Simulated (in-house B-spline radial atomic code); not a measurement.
**Ra⁵⁺: excited configurations**

Aim: the energies of several excited configurations of Ra⁵⁺ above a reference configuration, each from its own self-consistent run.

The numbers are computed with in-house B-spline radial atomic code version 1 (non-relativistic SCAN, spin-polarised, spherical fractional occupations, point nucleus, basis-set limit), except any that are marked as measured or tabulated.

### 1 The system

```
element       : radium (Z = 88)
charge        : +5
electrons     : 83
configuration : [Xe] 4f14 5d10 6s2 6p3
Hamiltonian   : non-relativistic
nucleus       : point
```

Outer shells as boxes (Hund's rule):

[Xe] 4f14 5d10 6s2 6p3
```
[Xe] core
4f [↑↓][↑↓][↑↓][↑↓][↑↓][↑↓][↑↓]
5d [↑↓][↑↓][↑↓][↑↓][↑↓]
6s [↑↓]
6p [↑ ][↑ ][↑ ]
```

Where spins are not typed, each open shell is filled with up spins first.

### 2 The base configuration

Input settings:

```ini
Z = 88
electrons = 83.0
configuration = [Xe] 4f14 5d10 6s2 6p3
hamiltonian = nr
method = scan,scan
spin_polarised = True
```

From the run's result record (rounded, not every field):

```text
{
  "status": "converged",
  "scf [iteration, energy, orbital gradient]": [
    [1, -23094.4825964, 0.475],
    [2, -23094.5072425, 0.00456],
    [3, -23094.5072613, 0.00211],
    [4, -23094.5072653, 0.00101],
    [5, -23094.5072668, 8.45e-05],
    [6, -23094.5072669, 2.39e-05],
    [7, -23094.5072669, 7.9e-06],
    [8, -23094.5072669, 1.46e-06],
    [9, -23094.5072669, 4.43e-07]
  ],
  "energy [hartree]": {"total": -23094.5072669, "kinetic": 23089.7816088, "nuclear": -54671.3482236, "coulomb": 8892.42228911, "xc": -405.362941209},
  "orbitals [hartree, bohr; first row names the columns]": [
    ["name", "occ", "eps", "<r>", "<r^2>", "<1/r>", "r_max", "density_at_nucleus", "spin_orbit_zeta"],
    ["1s up", 1.0, -3370.1133, 0.01719, 0.0003948, 87.44, 0.011413, 214190.0, "-"],
    ["1s down", 1.0, -3370.1091, 0.01719, 0.0003948, 87.44, 0.011413, 214190.0, "-"],
    ["2s up", 1.0, -580.68268, 0.072039, 0.0060801, 20.711, 0.061772, 24009.0, "-"],
    ["2s down", 1.0, -580.68077, 0.072039, 0.00608, 20.711, 0.061772, 24009.0, "-"],
    ["2p up", 3.0, -560.71715, 0.060805, 0.0044724, 20.736, 0.047891, "-", 55.963],
    ["2p down", 3.0, -560.71382, 0.060805, 0.0044724, 20.736, 0.047891, "-", 55.963],
    ["3s up", 1.0, -145.38202, 0.17998, 0.036896, 8.123, 0.16736, 5510.4, "-"],
    ["3s down", 1.0, -145.37904, 0.17998, 0.036896, 8.1229, 0.16736, 5510.1, "-"],
    ["3p up", 3.0, -135.64857, 0.17103, 0.033791, 8.0711, 0.15703, "-", 12.484],
    ["3p down", 3.0, -135.64414, 0.17103, 0.033791, 8.071, 0.15703, "-", 12.483],
    ["3d up", 5.0, -117.51806, 0.14866, 0.025745, 8.0088, 0.12302, "-", 2.0567],
    ["3d down", 5.0, -117.5134, 0.14866, 0.025745, 8.0088, 0.12302, "-", 2.0567],
    ["4s up", 1.0, -36.888265, 0.38719, 0.16863, 3.6427, 0.36733, 1443.5, "-"],
    ["4s down", 1.0, -36.884643, 0.38717, 0.16861, 3.6425, 0.36738, 1443.1, "-"],
    ["4p up", 3.0, -32.453887, 0.38806, 0.17058, 3.5568, 0.36488, "-", 3.1333],
    ["4p down", 3.0, -32.449084, 0.38804, 0.17055, 3.5568, 0.36493, "-", 3.1328],
    ["4d up", 5.0, -24.262456, 0.38733, 0.17242, 3.3936, 0.35397, "-", 0.46578],
    ["4d down", 5.0, -24.256432, 0.38728, 0.17237, 3.3939, 0.35401, "-", 0.46583],
    ["5s up", 1.0, -9.1034133, 0.81959, 0.7496, 1.6395, 0.77254, 340.83, "-"],
    ["5s down", 1.0, -9.0944913, 0.82021, 0.75025, 1.6368, 0.77301, 339.26, "-"],
    ["5p up", 3.0, -7.4603951, 0.86131, 0.83176, 1.5468, 0.80124, "-", 0.68541],
    ["5p down", 3.0, -7.4510573, 0.86097, 0.83029, 1.5457, 0.80214, "-", 0.68337],
    ["4f up", 7.0, -13.087853, 0.38056, 0.1701, 3.1313, 0.30479, "-", 0.090805],
    ["4f down", 7.0, -13.080835, 0.38045, 0.17, 3.1319, 0.30475, "-", 0.090844],
    ["5d up", 5.0, -4.6512132, 0.98083, 1.0928, 1.3371, 0.87538, "-", 0.081573],
    ["5d down", 5.0, -4.6319546, 0.97526, 1.0781, 1.3427, 0.87627, "-", 0.082159],
    ["6s up", 1.0, -2.7562775, 1.7799, 3.5082, 0.72111, 1.6674, 69.147, "-"],
    ["6s down", 1.0, -2.6119945, 1.7664, 3.4621, 0.73012, 1.6456, 71.928, "-"],
    ["6p up", 3.0, -2.2689282, 1.9367, 4.1589, 0.65991, 1.8107, "-", 0.13005]
  ],
  "sum_r [bohr^k]": {"-1": 621.2653, "1": 41.66238, "2": 42.82679},
  "density_at_nucleus [bohr^-3]": 491130.6,
  "spin_density_at_nucleus [bohr^-3]": -0.789185,
  "mass_velocity [hartree]": -5142.005,
  "darwin [hartree]": 3615.182
}
```

It took 0.38 s on 1 thread, shared host.

Meta-GGA runs start from a PBE run whose iterations are not counted.

### 3 Configuration [Xe] 4f14 5d9 6s2 6p3 7s1

Input settings:

```ini
Z = 88
electrons = 83.0
configuration = [Xe] 4f14 5d9 6s2 6p3 7s1
hamiltonian = nr
method = scan,scan
spin_polarised = True
```

Result record:

```text
{
  "status": "converged",
  "scf [iteration, energy, orbital gradient]": [
    [1, -23090.9130375, 0.476],
    [2, -23090.9382408, 0.00469],
    [3, -23090.9382815, 0.00283],
    [4, -23090.9382903, 0.00172],
    [5, -23090.9382946, 0.000386],
    [6, -23090.9382948, 9.08e-05],
    [7, -23090.9382949, 1.88e-05],
    [8, -23090.9382949, 4.88e-06],
    [9, -23090.9382949, 2.07e-06],
    [10, -23090.9382949, 5.74e-07]
  ],
  "energy [hartree]": {"total": -23090.9382949, "kinetic": 23086.2289796, "nuclear": -54625.2730961, "coulomb": 8852.64630974, "xc": -404.540488108},
  "orbitals [hartree, bohr; first row names the columns]": [
    ["name", "occ", "eps", "<r>"],
    ["1s up", 1.0, -3370.6462, 0.01719],
    ["1s down", 1.0, -3370.6401, 0.01719],
    ["2s up", 1.0, -581.22493, 0.072039],
    ["2s down", 1.0, -581.21896, 0.072039],
    ["2p up", 3.0, -561.2598, 0.060804],
    ["2p down", 3.0, -561.25115, 0.060805],
    ["3s up", 1.0, -145.90783, 0.17998],
    ["3s down", 1.0, -145.90186, 0.17997],
    ["3p up", 3.0, -136.17559, 0.17103],
    ["3p down", 3.0, -136.1679, 0.17102],
    ["3d up", 5.0, -118.04944, 0.14866],
    ["3d down", 5.0, -118.04001, 0.14866],
    ["4s up", 1.0, -37.399284, 0.38713],
    ["4s down", 1.0, -37.389737, 0.38711],
    ["4p up", 3.0, -32.96553, 0.38799],
    ["4p down", 3.0, -32.95359, 0.38796],
    ["4d up", 5.0, -24.775463, 0.38722],
    ["4d down", 5.0, -24.75996, 0.38714],
    ["5s up", 1.0, -9.5659901, 0.8157],
    ["5s down", 1.0, -9.507055, 0.81599],
    ["5p up", 3.0, -7.9129463, 0.85573],
    ["5p down", 3.0, -7.8529169, 0.85523],
    ["4f up", 7.0, -13.601141, 0.38032],
    ["4f down", 7.0, -13.582923, 0.38006],
    ["5d up", 5.0, -5.0750703, 0.96712],
    ["5d down", 4.0, -5.005535, 0.9628],
    ["6s up", 1.0, -2.9833895, 1.7259],
    ["6s down", 1.0, -2.8255796, 1.7227],
    ["6p up", 3.0, -2.4698772, 1.8771],
    ["7s up", 1.0, -1.3219465, 3.2901]
  ],
  "sum_r [bohr^k]": {"-1": 620.7417, "1": 43.53397, "2": 52.21204},
  "energy_minus_base [hartree]": 3.56897204
}
```

Run time: 0.32 s. Hardware: 1 thread, shared host.

energy_minus_base is the energy less that of the reference run.

Radial density 4πr²n(r) and radial functions P(r) = rR(r):

| r (bohr) | 4πr²n | 5d down | 7s up |
| --- | --- | --- | --- |
| 0.00181 | 14.71 | 0.0000 | 0.0261 |
| 0.00287 | 30.69 | 0.0002 | 0.0374 |
| 0.00455 | 57.49 | 0.0007 | 0.0503 |
| 0.00721 | 91.05 | 0.0027 | 0.0602 |
| 0.0114 | 113.0 | 0.0094 | 0.0566 |
| 0.0181 | 108.2 | 0.0309 | 0.0238 |
| 0.0288 | 114.2 | 0.0915 | -0.0435 |
| 0.0456 | 157.3 | 0.2237 | -0.0980 |
| 0.0723 | 145.6 | 0.4056 | -0.0370 |
| 0.115 | 149.7 | 0.4004 | 0.1205 |
| 0.182 | 123.3 | -0.1145 | 0.0530 |
| 0.288 | 107.9 | -0.6502 | -0.1909 |
| 0.457 | 69.45 | -0.0358 | 0.0577 |
| 0.725 | 32.05 | 1.0678 | 0.2468 |
| 1.15 | 14.46 | 0.9557 | -0.3148 |
| 1.82 | 4.790 | 0.2682 | -0.1623 |
| 2.89 | 1.001 | 0.0202 | 0.6535 |
| 4.58 | 0.1595 | 0.0002 | 0.3943 |
| 7.26 | 0.0008171 | 0.0000 | 0.0286 |
| 11.5 | 1.482e-08 | 0.0000 | 0.0001 |

Clear maxima of the radial density (full grid of the record): 0.014, 0.057, 0.14, 0.29 bohr.

### 4 Configuration [Xe] 4f13 5d10 6s2 6p3 6f1

Input settings:

```ini
Z = 88
electrons = 83.0
configuration = [Xe] 4f13 5d10 6s2 6p3 6f1
hamiltonian = nr
method = scan,scan
spin_polarised = True
```

Result record:

```text
{
  "status": "converged",
  "scf [iteration, energy, orbital gradient]": [
    [1, -23081.6845681, 0.476],
    [2, -23081.7104649, 0.00475],
    [3, -23081.7105316, 0.00207],
    [4, -23081.7105383, 0.000991],
    [5, -23081.7105404, 0.000111],
    [6, -23081.7105405, 2.41e-05],
    [7, -23081.7105405, 9.29e-06],
    [8, -23081.7105405, 4.39e-06],
    [9, -23081.7105405, 1.5e-06],
    [10, -23081.7105405, 2.52e-07]
  ],
  "energy [hartree]": {"total": -23081.7105405, "kinetic": 23077.0080061, "nuclear": -54560.8063527, "coulomb": 8805.396394, "xc": -403.308587877},
  "orbitals [hartree, bohr; first row names the columns]": [
    ["name", "occ", "eps", "<r>"],
    ["1s up", 1.0, -3371.3861, 0.01719],
    ["1s down", 1.0, -3371.3814, 0.01719],
    ["2s up", 1.0, -582.03006, 0.072044],
    ["2s down", 1.0, -582.02222, 0.072043],
    ["2p up", 3.0, -562.04883, 0.060809],
    ["2p down", 3.0, -562.04158, 0.060808],
    ["3s up", 1.0, -146.8142, 0.17997],
    ["3s down", 1.0, -146.76554, 0.17994],
    ["3p up", 3.0, -137.07979, 0.17102],
    ["3p down", 3.0, -137.03206, 0.17099],
    ["3d up", 5.0, -118.94366, 0.14867],
    ["3d down", 5.0, -118.90258, 0.14864],
    ["4s up", 1.0, -38.06108, 0.38574],
    ["4s down", 1.0, -37.986505, 0.38585],
    ["4p up", 3.0, -33.625037, 0.38636],
    ["4p down", 3.0, -33.548831, 0.38649],
    ["4d up", 5.0, -25.43654, 0.38492],
    ["4d down", 5.0, -25.357497, 0.3851],
    ["5s up", 1.0, -9.7371659, 0.80806],
    ["5s down", 1.0, -9.7119351, 0.8093],
    ["5p up", 3.0, -8.0654828, 0.84657],
    ["5p down", 3.0, -8.0404215, 0.84699],
    ["4f up", 7.0, -14.294524, 0.37579],
    ["4f down", 6.0, -14.209195, 0.37611],
    ["5d up", 5.0, -5.1885652, 0.95324],
    ["5d down", 5.0, -5.1551664, 0.94943],
    ["6s up", 1.0, -3.0191129, 1.7151],
    ["6s down", 1.0, -2.8647774, 1.7061],
    ["6p up", 3.0, -2.5018176, 1.8602],
    ["6f up", 1.0, -0.91072093, 3.5169]
  ],
  "sum_r [bohr^k]": {"-1": 620.0092, "1": 43.97337, "2": 54.19834},
  "energy_minus_base [hartree]": 12.7967264
}
```

Wall time 0.29 s (1 thread, shared host).

(Part 1 of 2 ends here.)
